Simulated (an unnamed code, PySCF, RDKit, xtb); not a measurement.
# Ga2H2F4: which of the isomers drawn lies lowest?, part 2 of 2

Which of a sample of isomers of Ga2H2F4 is the most stable in the gas at 298.15 K, and what are its properties? The sample is small against all isomers, and the most stable one of this formula need not be in it.

xtb, the unnamed code and PySCF; isolated molecules.

## 10. Energies at the top level

Each finalist gets a single point at CCSD(T)/def2-SVP + MP2/def2-TZVPP - MP2/def2-SVP.

c993a, CCSD(T)/def2-SVP:

input.yaml reads:

```yaml
crystal:
  periodic: [false, false, false]
  atoms:
    - symbol: F
      position_ang: [-0.045260, 1.195469, -1.684500]
    - symbol: F
      position_ang: [-2.449581, -0.376943, -1.486188]
    - symbol: F
      position_ang: [2.553601, 0.728632, -0.535392]
    - symbol: F
      position_ang: [0.149887, -0.844666, -0.338410]
    - symbol: Ga
      position_ang: [-1.299578, 0.418678, -0.447198]
    - symbol: Ga
      position_ang: [1.404519, -0.067425, -1.575082]
    - symbol: H
      position_ang: [1.652205, -0.885245, -2.850845]
    - symbol: H
      position_ang: [-1.546140, 1.236580, 0.828733]
basis:
  gaussian:
    orbitals: def2-SVP
correlation:
  method: ccsd_t
  frozen_orbitals: {F: 1, Ga: 9, H: 0}
```

Command:

```console
$ dft run input.yaml --threads 2 --pin off --max-ram 6090MiB --events-out events.jsonl --progress --plain --runs-dir runs
```

Standard output, shortened:

```text
Warning: RAYON_NUM_THREADS=2 ignored (pool sized by the plan → 2); use --threads N
Functional definition: HF
  name "HF"
[...]
1250 factors; integrals over basis functions are off by at most 8.0e-4 eV
[...]
mean field -115507.75939288 eV, -4244.8318637171 hartree, gradient 7.4e-7 eV, S^2 0.000000; 0 other end points of the search recorded, 0 dependent functions left out
22 core orbitals not correlated: weight in the atoms' cores, before any rotation towards them, 1.000 or more for the frozen orbitals, at most 0.000 for the correlated occupied ones
reference -115507.75939288 eV, -4244.8318637171 hartree; 28, 28 occupied and 80, 80 virtual orbitals, 1250 factors
second order -31.97117187 eV of doubles, -0.00000000 eV of singles
cycle   1  -30.75339743 eV  change     1.2e0 eV  update   1.5e-1
[...]
cycle   9  -31.77634021 eV  change    1.3e-5 eV  update   1.6e-5
perturbative correction -0.65711190 eV, -0.0241484169 hartree
Total energy: -115540.19284499 eV, -4246.0237710980 hartree
```

Wall time 50 s (2 threads of Arm Neoverse V2, shared host); peak memory 0.86 GiB.

## 11. c993a at MP2/def2-TZVPP

input.yaml reads:

```yaml
basis:
  gaussian:
    orbitals: def2-TZVPP
crystal:
  periodic: [false, false, false]
  atoms:
    - {symbol: F, position_ang: [-0.045260, 1.195469, -1.684500]}
    - {symbol: F, position_ang: [-2.449581, -0.376943, -1.486188]}
    - {symbol: F, position_ang: [2.553601, 0.728632, -0.535392]}
    - {symbol: F, position_ang: [0.149887, -0.844666, -0.338410]}
    - {symbol: Ga, position_ang: [-1.299578, 0.418678, -0.447198]}
    - {symbol: Ga, position_ang: [1.404519, -0.067425, -1.575082]}
    - {symbol: H, position_ang: [1.652205, -0.885245, -2.850845]}
    - {symbol: H, position_ang: [-1.546140, 1.236580, 0.828733]}
correlation:
  method: mp2
  frozen_orbitals: {F: 1, Ga: 9, H: 0}
```

Command:

```console
$ dft run input.yaml --threads 2 --pin off --max-ram 6090MiB --events-out events.jsonl --progress --plain --runs-dir runs
```

Standard output:

```text
Warning: RAYON_NUM_THREADS=2 ignored (pool sized by the plan → 2); use --threads N
Functional definition: HF
  name "HF"
  exchange = exact_x
  correlation = 0
1618 factors; integrals over basis functions are off by at most 8.1e-4 eV
mean field evaluation 1: about -115529.3809 eV, gradient 5.6e1 eV
mean field evaluation 2: about -115529.5337 eV, gradient 5.6e1 eV
mean field evaluation 4: about -115534.9390 eV, gradient 3.1e0 eV
mean field evaluation 8: about -115535.0007 eV, gradient 3.5e-1 eV
mean field -115535.00172756 eV, -4245.8330010508 hartree, gradient 3.5e-6 eV, S^2 0.000000; 0 other end points of the search recorded, 0 dependent functions left out
22 core orbitals not correlated: weight in the atoms' cores, before any rotation towards them, 1.000 or more for the frozen orbitals, at most 0.000 for the correlated occupied ones
reference -115535.00172756 eV, -4245.8330010508 hartree; 28, 28 occupied and 198, 198 virtual orbitals, 1618 factors
second order -39.74977062 eV of doubles, -0.00000000 eV of singles
Total energy: -115574.75149818 eV, -4247.2937781778 hartree
```

It took 11 s on 2 threads of Arm Neoverse V2, shared host; peak memory 0.69 GiB.

## 12. c931d at CCSD(T)/def2-SVP

input.yaml reads:

```yaml
crystal:
  periodic: [false, false, false]
  atoms:
    - {symbol: F, position_ang: [0.925677, 0.104221, -1.457156]}
    - {symbol: F, position_ang: [1.917884, -1.313790, 0.272428]}
    - {symbol: F, position_ang: [-0.750889, -2.113705, -0.582927]}
    - {symbol: F, position_ang: [0.720104, 1.155437, 1.253353]}
    - {symbol: Ga, position_ang: [0.830017, -1.807762, -1.239164]}
    - {symbol: Ga, position_ang: [1.916460, 0.606686, 0.117080]}
    - {symbol: H, position_ang: [1.593444, -2.591259, -2.319318]}
    - {symbol: H, position_ang: [3.300398, 1.202313, -0.188480]}
basis:
  gaussian: {orbitals: def2-SVP}
correlation: {method: ccsd_t, frozen_orbitals: {F: 1, Ga: 9, H: 0}}
```

Command:

```console
$ dft run input.yaml --threads 2 --pin off --max-ram 6090MiB --events-out events.jsonl --progress --plain --runs-dir runs
```

Standard output, shortened:

```text
Warning: RAYON_NUM_THREADS=2 ignored (pool sized by the plan → 2); use --threads N
Functional definition: HF
  name "HF"
[...]
1250 factors; integrals over basis functions are off by at most 7.4e-4 eV
[...]
mean field -115507.70426856 eV, -4244.8298379355 hartree, gradient 8.3e-7 eV, S^2 0.000000; 0 other end points of the search recorded, 0 dependent functions left out
22 core orbitals not correlated: weight in the atoms' cores, before any rotation towards them, 1.000 or more for the frozen orbitals, at most 0.000 for the correlated occupied ones
reference -115507.70426856 eV, -4244.8298379355 hartree; 28, 28 occupied and 80, 80 virtual orbitals, 1250 factors
second order -31.98565267 eV of doubles, -0.00000000 eV of singles
cycle   1  -30.76052128 eV  change     1.2e0 eV  update   1.5e-1
[...]
cycle   9  -31.78667046 eV  change    1.4e-5 eV  update   1.6e-5
perturbative correction -0.65932912 eV, -0.0242298982 hartree
Total energy: -115540.15026814 eV, -4246.0222064274 hartree
```

Wall time 51 s (2 threads of Arm Neoverse V2, shared host); peak memory 0.86 GiB.

## 13. Putting it together

Energies in kcal/mol from c993a; G adds the thermal terms to the CCSD(T)/def2-SVP + MP2/def2-TZVPP - MP2/def2-SVP energy. The columns left of the relaxed level are at the tight-binding geometries.

| label | SMILES | spin | GFN2-xTB | HF/STO-3G | r2SCAN-D4/def2-SVP | PBE0-D4/def2-SVP | HF/def2-SVP | MP2/def2-SVP | CCSD(T)/def2-SVP + MP2/def2-TZVPP - MP2/def2-SVP | G | share at equilibrium | T1 |
| --- | --- | --- | --- | --- | --- | --- | --- | --- | --- | --- | --- | --- |
| c993a | [F][GaH]1[F][GaH]([F])[F]1 ‡ | singlet | 0.0 | 0.0 | 0.0 | 0.0 | 0.0 | 0.0 | 0.0 | 0.0 | 85.4 % | 0.013 |
| c931d | [F][GaH]1[F][GaH]([F])[F]1 ‡ | singlet | 0.7 | 5.7 | 3.2 | 1.0 | 1.3 | 0.9 | 1.1 | 1.0 | 14.6 % | 0.013 |
| c426b | [F][Ga]1([F])[F][GaH2][F]1 ‡ | singlet | 25.3 | 2.3 | 2.7 | 6.3 | 5.4 | 5.0 | 5.6 | 5.2 | < 0.1 % | 0.013 |

‡ marks the bonded skeleton alone, with all bonds drawn single: no Lewis structure was assigned that passes a check against the bond lengths.

Lowest found: c993a, `[F][GaH]1[F][GaH]([F])[F]1` ‡, a singlet. Bond lengths: F1–Ga5 1.926 Å, F2–Ga5 1.742 Å, F4–Ga5 1.926 Å, F1–Ga6 1.926 Å, F3–Ga6 1.742 Å, F4–Ga6 1.926 Å, Ga6–H7 1.535 Å, Ga5–H8 1.535 Å. Some angles: F1–Ga5–F2 103.4°, F1–Ga5–F4 79.1°, F2–Ga5–F4 103.4°, Ga5–F1–Ga6 100.9°, Ga5–F4–Ga6 100.9°, F1–Ga6–F3 103.3°, F1–Ga6–F4 79.1°, F3–Ga6–F4 103.4°, F1–Ga5–H8 115.1°, F2–Ga5–H8 129.3°.

```xyz
8

F    -0.0453    1.1955   -1.6845
F    -2.4496   -0.3769   -1.4862
F     2.5536    0.7286   -0.5354
F     0.1499   -0.8447   -0.3384
Ga   -1.2996    0.4187   -0.4472
Ga    1.4045   -0.0674   -1.5751
H     1.6522   -0.8852   -2.8508
H    -1.5461    1.2366    0.8287
```

‡ marks the bonded skeleton alone, with all bonds drawn single: no Lewis structure was assigned that passes a check against the bond lengths.

## 14. Density, orbitals and dipole (PBE0/def2-SVPD)

input.yaml reads:

```yaml
crystal:
  periodic: [false, false, false]
  atoms:
    - {symbol: F, position_ang: [-0.045260, 1.195469, -1.684500]}
    - {symbol: F, position_ang: [-2.449581, -0.376943, -1.486188]}
    - {symbol: F, position_ang: [2.553601, 0.728632, -0.535392]}
    - {symbol: F, position_ang: [0.149887, -0.844666, -0.338410]}
    - {symbol: Ga, position_ang: [-1.299578, 0.418678, -0.447198]}
    - {symbol: Ga, position_ang: [1.404519, -0.067425, -1.575082]}
    - {symbol: H, position_ang: [1.652205, -0.885245, -2.850845]}
    - {symbol: H, position_ang: [-1.546140, 1.236580, 0.828733]}
basis:
  gaussian: {orbitals: def2-SVPD}
hamiltonian: {xc: {name: PBE0}}
output: {forces: true, orbitals: {seedname: orbitals}}
```

Command:

```console
$ dft run input.yaml --threads 2 --pin off --max-ram 6090MiB --events-out events.jsonl --progress --plain --runs-dir runs
```

Standard output, shortened:

```text
Warning: RAYON_NUM_THREADS=2 ignored (pool sized by the plan → 2); use --threads N
Functional definition: PBE0
  name "PBE0"
[...]
1764 factors; integrals over basis functions are off by at most 1.5e-3 eV
[...]
mean field -115616.86738572 eV, -4248.8415084976 hartree, gradient 7.2e-5 eV, S^2 0.000000; 0 other end points of the search recorded, 0 dependent functions left out
[...]
reference -115616.86742442 eV, -4248.8415099199 hartree; 50, 50 occupied and 134, 134 virtual orbitals, 1764 factors
Total energy: -115616.86742442 eV, -4248.8415099199 hartree
Atom 0 at    -0.045260     1.195469    -1.684500 Å, force    -0.004522     0.058661    -0.039139 eV/Å
Atom 1 at    -2.449581    -0.376943    -1.486188 Å, force    -0.216282    -0.147884    -0.192934 eV/Å
Atom 2 at     2.553601     0.728632    -0.535392 Å, force     0.216177     0.147953     0.193023 eV/Å
Atom 3 at     0.149887    -0.844666    -0.338410 Å, force     0.004508    -0.058534     0.039275 eV/Å
Atom 4 at    -1.299578     0.418678    -0.447198 Å, force     0.146057     0.197907     0.281373 eV/Å
Atom 5 at     1.404519    -0.067425    -1.575082 Å, force    -0.145752    -0.198165    -0.281544 eV/Å
Atom 6 at     1.652205    -0.885245    -2.850845 Å, force     0.005676     0.029863     0.044664 eV/Å
Atom 7 at    -1.546140     1.236580     0.828733 Å, force    -0.005861    -0.029801    -0.044718 eV/Å
Dipole moment:     0.000282    -0.000062    -0.000140 e Å
```

It took 11 s on 2 threads of Arm Neoverse V2, shared host; peak memory 0.66 GiB.

## 15. Electronic excitations (TD-PBE0/def2-SVPD)

An in-house driver calls PySCF's response routines at TD-PBE0/def2-SVPD; it has no typed input.

Standard output:

```text
coarse grid: 40976 points
cycle   1  E = -4248.6200114845  dE = -7.671e-01  |g| = 1.193e+00  |ddm| = 3.801e+00
cycle   2  E = -4248.1942083413  dE =  4.258e-01  |g| = 2.055e+00  |ddm| = 3.036e+00
cycle   3  E = -4248.8368146095  dE = -6.426e-01  |g| = 1.766e-01  |ddm| = 1.814e+00
cycle   4  E = -4248.8409311422  dE = -4.117e-03  |g| = 5.985e-02  |ddm| = 1.782e-01
cycle   5  E = -4248.8414295162  dE = -4.984e-04  |g| = 1.794e-02  |ddm| = 4.402e-02
cycle   6  E = -4248.8414751530  dE = -4.564e-05  |g| = 2.414e-03  |ddm| = 1.405e-02
cycle   7  E = -4248.8414760828  dE = -9.299e-07  |g| = 3.003e-04  |ddm| = 2.678e-03
final grid: 83744 points
cycle   8  E = -4248.8414243995  dE = -1.872e-07  |g| = 3.870e-04  |ddm| = 3.143e-03
cycle   9  E = -4248.8414243691  dE =  3.043e-08  |g| = 5.795e-04  |ddm| = 7.362e-04
cycle  10  E = -4248.8414244242  dE = -5.515e-08  |g| = 5.969e-05  |ddm| = 4.199e-04
cycle  11  E = -4248.8414244248  dE = -5.439e-10  |g| = 1.037e-05  |ddm| = 5.007e-05
converged SCF energy = -4248.8414244248

Static polarisability (au): isotropic 50.114, principal 42.270 51.334 56.737

Singlet excitations
state   eV       nm        f      main configurations
  1   8.4060    147.5   0.00000   H->L+1 0.96
  2   8.5681    144.7   0.37204   H->L 0.83, H-3->L 0.11
  3   8.7392    141.9   0.00000   H-1->L 0.64, H-5->L 0.17, H->L+2 0.10
  4   8.7977    140.9   0.05202   H-1->L+1 0.73, H-4->L 0.12, H->L+3 0.09
  5   8.8399    140.3   0.00000   H-2->L 0.86, H-4->L+2 0.12
  6   9.0156    137.5   0.09547   H-4->L 0.64, H-1->L+1 0.15, H-2->L+2 0.15
  7   9.0233    137.4   0.04127   H-3->L 0.57, H-1->L+2 0.17, H->L 0.12
  8   9.1610    135.3   0.00000   H->L+2 0.60, H-1->L 0.26

Triplet excitations (Tamm-Dancoff, eV): 7.3397 7.5544 7.8107
```

The roots found:

| excited state | energy (eV) | strength |
| --- | --- | --- |
| 1 | 8.406 | 0.0000 |
| 2 | 8.568 | 0.3720 |
| 3 | 8.739 | 0.0000 |
| 4 | 8.798 | 0.0520 |
| 5 | 8.840 | 0.0000 |
| 6 | 9.016 | 0.0955 |
| 7 | 9.023 | 0.0413 |
| 8 | 9.161 | 0.0000 |

## 16. NMR shieldings (GIAO PBE0/pcSseg-1)

An in-house driver calls PySCF's response routines at GIAO PBE0/pcSseg-1; it has no typed input.

Standard output:

```text
coarse grid: 40976 points
cycle   1  E = -4248.8708462492  dE = -8.089e-01  |g| = 1.724e+00  |ddm| = 2.909e+00
cycle   2  E = -4248.3102291264  dE =  5.606e-01  |g| = 2.628e+00  |ddm| = 2.142e+00
cycle   3  E = -4249.1734070160  dE = -8.632e-01  |g| = 3.083e-01  |ddm| = 1.475e+00
cycle   4  E = -4249.1853749886  dE = -1.197e-02  |g| = 1.091e-01  |ddm| = 1.900e-01
cycle   5  E = -4249.1866593059  dE = -1.284e-03  |g| = 2.747e-02  |ddm| = 5.244e-02
cycle   6  E = -4249.1867604843  dE = -1.012e-04  |g| = 4.579e-03  |ddm| = 1.407e-02
cycle   7  E = -4249.1867632603  dE = -2.776e-06  |g| = 2.911e-04  |ddm| = 2.508e-03
final grid: 83744 points
cycle   8  E = -4249.1866454958  dE = -2.437e-07  |g| = 4.121e-04  |ddm| = 9.497e-04
cycle   9  E = -4249.1866454741  dE =  2.172e-08  |g| = 5.695e-04  |ddm| = 4.605e-04
cycle  10  E = -4249.1866455173  dE = -4.324e-08  |g| = 6.761e-05  |ddm| = 2.830e-04
cycle  11  E = -4249.1866455178  dE = -4.547e-10  |g| = 2.051e-05  |ddm| = 3.644e-05
converged SCF energy = -4249.1866455178

GIAO shielding tensors (ppm)
atom      isotropic    diamagn.    paramagn.     s11        s22        s33       span
  0 F      331.958     480.084    -148.126    247.202    370.951    377.720    130.519
  1 F      345.798     475.417    -129.618    265.210    343.543    428.641    163.431
  2 F      345.787     476.107    -130.320    265.214    343.527    428.620    163.406
  3 F      331.957     480.095    -148.139    247.204    370.951    377.716    130.512
  4 Ga    1637.250    2638.574   -1001.324   1424.621   1530.153   1956.976    532.354
  5 Ga    1637.252    2637.672   -1000.420   1424.630   1530.141   1956.985    532.355
  6 H       26.230      26.437      -0.206     19.507     20.343     38.842     19.336
  7 H       26.230      27.026      -0.796     19.506     20.344     38.841     19.335
```

Isotropic shieldings (absolute, not shifts):

| atoms | shielding (ppm) |
| --- | --- |
| F1 | 332.0 |
| F2 | 345.8 |
| F3 | 345.8 |
| F4 | 332.0 |
| Ga5 | 1637.3 |
| Ga6 | 1637.3 |
| H7 | 26.23 |
| H8 | 26.23 |

## 17. The cation at the same geometry (PBE0/def2-SVPD)

Changes to input.yaml since step 14:

```diff
@@ -12,4 +12,9 @@
 basis:
-  gaussian: {orbitals: def2-SVPD}
-hamiltonian: {xc: {name: PBE0}}
-output: {forces: true, orbitals: {seedname: orbitals}}
+  gaussian:
+    orbitals: def2-SVPD
+total_charge: 1
+magnetization:
+  spin_polarized: true
+  initial_magnetization: 1
+hamiltonian:
+  xc: pbe0
```

Command:

```console
$ dft run input.yaml --threads 2 --pin off --max-ram 6090MiB --events-out events.jsonl --progress --plain --runs-dir runs
```

Standard output:

```text
Warning: RAYON_NUM_THREADS=2 ignored (pool sized by the plan → 2); use --threads N
Functional definition: PBE0
  name "PBE0"
  parameter a = 0.25
  parameter kappa = 0.804
  parameter beta = 0.06672455060314922
  exchange = (1 - a)*pbe_x(kappa = kappa, mu = beta*pi^2/3) + a*exact_x
  correlation = pbe_c(beta = beta)
1764 factors; integrals over basis functions are off by at most 1.5e-3 eV
mean field evaluation 1: about -115585.9579 eV, gradient 7.5e1 eV
mean field evaluation 2: about -115508.3231 eV, gradient 1.7e2 eV
mean field evaluation 4: about -115603.3895 eV, gradient 1.8e1 eV
mean field evaluation 8: about -115604.4128 eV, gradient 2.6e-1 eV
mean field evaluation 16: about -115604.4585 eV, gradient 3.8e-3 eV
mean field evaluation 32: about -115604.2863 eV, gradient 1.3e0 eV
mean field -115604.45853658 eV, -4248.3854917029 hartree, gradient 2.9e-5 eV, S^2 0.761064; 6 other end points of the search recorded, 0 dependent functions left out
reference -115604.45857796 eV, -4248.3854932236 hartree; 50, 49 occupied and 134, 135 virtual orbitals, 1764 factors
Total energy: -115604.45857796 eV, -4248.3854932236 hartree
```

Run time: 32 s. Hardware: 2 threads of Arm Neoverse V2, shared host; peak memory 0.96 GiB.

Difference from the parent: 12.41 eV.

## 18. The anion at the same geometry (PBE0/def2-SVPD)

Changes to input.yaml since step 17:

```diff
@@ -14,3 +14,3 @@
     orbitals: def2-SVPD
-total_charge: 1
+total_charge: -1
 magnetization:
@@ -20 +20,3 @@
   xc: pbe0
+scf:
+  lower_state_search: off
```

Command:

```console
$ dft run input.yaml --threads 2 --pin off --max-ram 6090MiB --events-out events.jsonl --progress --plain --runs-dir runs
```

Standard output, shortened:

```text
Warning: RAYON_NUM_THREADS=2 ignored (pool sized by the plan → 2); use --threads N
Functional definition: PBE0
  name "PBE0"
[...]
1764 factors; integrals over basis functions are off by at most 1.5e-3 eV
[...]
mean field -115616.25091757 eV, -4248.8188537112 hartree, gradient 9.9e-6 eV, S^2 0.751641; 0 other end points of the search recorded, 0 dependent functions left out
reference -115616.25096743 eV, -4248.8188555434 hartree; 51, 50 occupied and 133, 134 virtual orbitals, 1764 factors
Total energy: -115616.25096743 eV, -4248.8188555434 hartree
Checks for a lower state left out: stability, starts, cluster_reference, orbital_swaps, neighbouring_geometries, increment
```

Wall time 19 s (2 threads of Arm Neoverse V2, shared host); peak memory 0.73 GiB.

Parent less the species with the added electron: -0.62 eV. The extra electron isn't bound at this geometry, so the number measures the basis, not the molecule.

## 19. The triplet at the same geometry (PBE0/def2-SVPD)

Changes to input.yaml since step 18:

```diff
@@ -14,9 +14,6 @@
     orbitals: def2-SVPD
-total_charge: -1
 magnetization:
   spin_polarized: true
-  initial_magnetization: 1
+  initial_magnetization: 2
 hamiltonian:
   xc: pbe0
-scf:
-  lower_state_search: off
```

Command:

```console
$ dft run input.yaml --threads 2 --pin off --max-ram 6090MiB --events-out events.jsonl --progress --plain --runs-dir runs
```

Standard output:

```text
Warning: RAYON_NUM_THREADS=2 ignored (pool sized by the plan → 2); use --threads N
Functional definition: PBE0
  name "PBE0"
  parameter a = 0.25
  parameter kappa = 0.804
  parameter beta = 0.06672455060314922
  exchange = (1 - a)*pbe_x(kappa = kappa, mu = beta*pi^2/3) + a*exact_x
  correlation = pbe_c(beta = beta)
1764 factors; integrals over basis functions are off by at most 1.5e-3 eV
mean field evaluation 1: about -115601.1241 eV, gradient 5.0e1 eV
mean field evaluation 2: about -115570.1275 eV, gradient 1.1e2 eV
mean field evaluation 4: about -115608.9185 eV, gradient 5.4e0 eV
mean field evaluation 8: about -115609.0289 eV, gradient 5.8e-1 eV
mean field evaluation 16: about -115609.0794 eV, gradient 1.8e-2 eV
mean field evaluation 32: about -115609.2220 eV, gradient 1.0e0 eV
mean field -115609.34328751 eV, -4248.5650029885 hartree, gradient 2.6e-5 eV, S^2 2.003925; 6 other end points of the search recorded, 0 dependent functions left out
reference -115609.34333639 eV, -4248.5650047848 hartree; 51, 49 occupied and 133, 135 virtual orbitals, 1764 factors
Total energy: -115609.34333639 eV, -4248.5650047848 hartree
```

Wall time 40 s (2 threads of Arm Neoverse V2, shared host); peak memory 0.96 GiB.

It lies 7.52 eV above the singlet.

## 20. Summary of results

This closing draws on all 2 parts.

| quantity | value |
| --- | --- |
| lowest structure found | [F][GaH]1[F][GaH]([F])[F]1 ‡, singlet |
| next finalist | [F][GaH]1[F][GaH]([F])[F]1 ‡, singlet, 1.0 kcal/mol higher in G |
| share at equilibrium, among the finalists | 85.4 % |
| funnel | 57 starts, 10 minima at GFN2-xTB, 7 screening runs, 2 rescued, 4 relaxed, 3 ranked |
| dipole moment (PBE0/def2-SVPD) | 0.00 D |
| HOMO energy (PBE0/def2-SVPD) | -10.40 eV |
| LUMO energy (PBE0/def2-SVPD) | -0.90 eV |
| HOMO–LUMO gap (PBE0/def2-SVPD) | 9.50 eV |
| lowest excitation (TD-PBE0/def2-SVPD) | 8.41 eV (f = 0.000) |
| lowest triplet excitation, same level, Tamm-Dancoff | 7.34 eV |
| vertical ionisation energy | 12.41 eV |
| vertical electron affinity | -0.62 eV (unbound: the value depends on the basis) |
| vertical triplet less singlet | +7.52 eV |

The lowest structure found is `[F][GaH]1[F][GaH]([F])[F]1` ‡. The next finalist is drawn with the same bonds. At 1.0 kcal/mol the two aren't resolved. GFN2-xTB, HF/STO-3G, r2SCAN-D4/def2-SVP, PBE0-D4/def2-SVP, HF/def2-SVP and MP2/def2-SVP already put its bonding pattern lowest among the structures in one piece. The search is not exhaustive (a finite list of starts, one conformer a finalist), so a lower isomer can't be ruled out.

‡ marks the bonded skeleton alone, with all bonds drawn single: no Lewis structure was assigned that passes a check against the bond lengths.
